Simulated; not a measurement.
# TiBr: a trial structure relaxed, part 2 of 2

Aim: relax TiBr from this start, nickel arsenide type (P6_3/mmc, No. 194), and see where it ends.

DFT PBE, scalar-relativistic, plane waves, PAW. Earlier steps stand in the parts before.

## (4) Relaxing again on a mesh for the new cell (candidate A)

Input file input.yaml:

```yaml
crystal:
  lattice:
    - [4.3919891965, 0.0, 0.0]
    - [-2.1959945982, 3.8035742174, 0.0]
    - [0.0, 0.0, 4.9057918234]
  atoms:
    - { symbol: Ti, position: [0.0, 0.0, 0.0] }
    - { symbol: Ti, position: [0.0, 0.0, 0.5] }
    - { symbol: Br, position: [0.3333333333, 0.6666666667, 0.25] }
    - { symbol: Br, position: [0.6666666667, 0.3333333333, 0.75] }
basis:
  ecutwfc: 420
kpoints:
  mp_grid: { grid: [12, 12, 10] }
hamiltonian:
  xc: pbe
scf:
  occupations: { method: gaussian, width: 0.1 }
output:
  forces: true
  stress: true
  eigenvalues: true
relax:
  adjacent_minimum: "off"
  f_tol: 0.01
  max_steps: 80
  cell: { stress_tol: 0.05 }
```

Command:

```
dft run input.yaml --threads 1 --pin off --max-ram 2560MiB --backend cpu --events-out ev --progress --plain --runs-dir out
```

Log (excerpt; [...] marks lines left out):

```text
Warning: RAYON_NUM_THREADS=1 ignored (pool sized by the plan → 1); use --threads N
[...]
Pseudopotentials: kind: paw
Pseudopotential: Ti, paw, valence charge 12, recommended cutoff 420 eV (normal), Ti.paw
Pseudopotential: Br, paw, valence charge 7, recommended cutoff 420 eV (normal), Br.paw
Functional definition: PBE
[...]
Crystal: 4 atoms, lattice volume = 81.953 Å³
Basis set: ecut = 420 eV, 1583 PW (Γ), exchange–correlation on 60×60×72 points (8 copies of the dense FFT grid, shifted against one another)
Bands: 23, of which v1, the nominal top of the filled ones, is band 19 counted from 1 (18 counted from 0)
Symmetry: 24 space group operations
Space group: P63/mmc (ITA 194), of the structure as read, at distance tolerance 4.3e-5 Å
k-points: 114 of 1440
[...]
SCF iter   1: F=—  HF=-10566.045735 eV  |F-HF|=—  |Δ(HF+E_count)|=         —  Δρ=1.52e-2  dr2=2.27e-1  ethr=1.77e-3  ⟨swp⟩=6.0  Hψ=12451  notcnv=0
[...]
  atom   4  Br     0.00000000    -0.00000000    -0.00000000
[...]
--- Stress (GPa, compression-positive) ---
        0.033321       0.000000      -0.000000
        0.000000       0.033321       0.000000
       -0.000000       0.000000       0.030718
  P = ⅓ Tr σ = 0.0325 GPa (0.325 kbar)
--- Band table (eV; the first three rows and the last of 114) ---
[... band rows left out ...]
[...]
--- Relaxed structure (3 steps of the walk, 3 accepted, 1 SCFs on fresh bases) ---
  F+E_penalty+E_count = -10565.99144136 eV   max|allowed force component| = 1.735e-17 eV/Å   (the final SCF, on the basis selected at the relaxed cell)
  cell:  # Å, volume = 81.8652 Å³
    - [4.381471936434808, -2.8798501667332138e-11, 0.0]
    - [-2.190735968192464, 3.79446600293554, 0.0]
    - [0.0, 0.0, 4.924120141794602]
  atoms:
    - { symbol: Ti, position: [4.128948345251023e-35, 9.494013891859769e-36, 0.0] }
    - { symbol: Ti, position: [3.893491441097856e-35, 8.439123459447855e-36, 0.5] }
    - { symbol: Br, position: [0.33333333333333337, 0.6666666666666669, 0.25] }
    - { symbol: Br, position: [0.6666666666666667, 0.33333333333333337, 0.75] }
```

It took 26 s on 1 thread of Intel Xeon 6975P-C (Granite Rapids), shared host; peak memory 0.5 GiB.

The steps of the relaxation:

```
step  E - E(step 1) (eV/cell)  largest force component (eV/Å)  pressure (GPa)  volume (Å³)
   1                   0.0000                          0.0000            0.08        81.95
   2                  -0.0002                          0.0000            0.02        81.98
   3                  -0.0004                          0.0000            0.03        81.87
   4                  -0.0004                          0.0000            0.03        81.87
```

Step 1 is the start. Step 4 repeats the geometry before it on a plane-wave basis chosen anew for that cell, so its energy need not be comparable with the rows above.

|  | before | after | change |
| --- | --- | --- | --- |
| a (Å) | 4.392 | 4.381 | -0.2 % |
| b (Å) | 4.392 | 4.381 | -0.2 % |
| c (Å) | 4.906 | 4.924 | +0.4 % |
| volume (Å³/atom) | 20.49 | 20.47 | -0.1 % |
| shortest distance (Å) | 2.453 | 2.462 | +0.4 % |
| space group (0.01 Å) | P6_3/mmc | P6_3/mmc | same |

The run keeps the 24 symmetry operations of the start, so it could not have lowered the symmetry.

## (5) Results

This closing draws on all 2 parts.

Formation energies count from the elements, computed with the same settings in runs not shown here.

Rows marked E are candidates relaxed earlier by the same steps.

| candidate | start | space group at the end | atoms | volume (Å³/atom) | energy above the lowest (meV/atom) | gap on the mesh (eV) | formation energy (eV/atom) | largest moment (μB) |
| --- | --- | --- | --- | --- | --- | --- | --- | --- |
| E2 | wurtzite type (P6_3mc, No. 186) | P6_3mc | 4 | 20.72 | 0.0 | 0.00 | -0.306 | 0.56 |
| A | nickel arsenide type (P6_3/mmc, No. 194) | P6_3/mmc | 4 | 20.47 | 234.2 | 0.00 | -0.071 | 0.00 |
| E1 | zinc blende type (F-43m, No. 216) | F-43m | 2 | 26.87 | 372.2 | 0.00 | +0.067 | 1.65 |

**Reading.** The lowest is E2, in P6_3mc; A follows 234 meV/atom higher. Other structures, not tried here, may lie lower. With -0.31 eV/atom the lowest lies under the elements, which doesn't yet make it stable against other compounds of them.
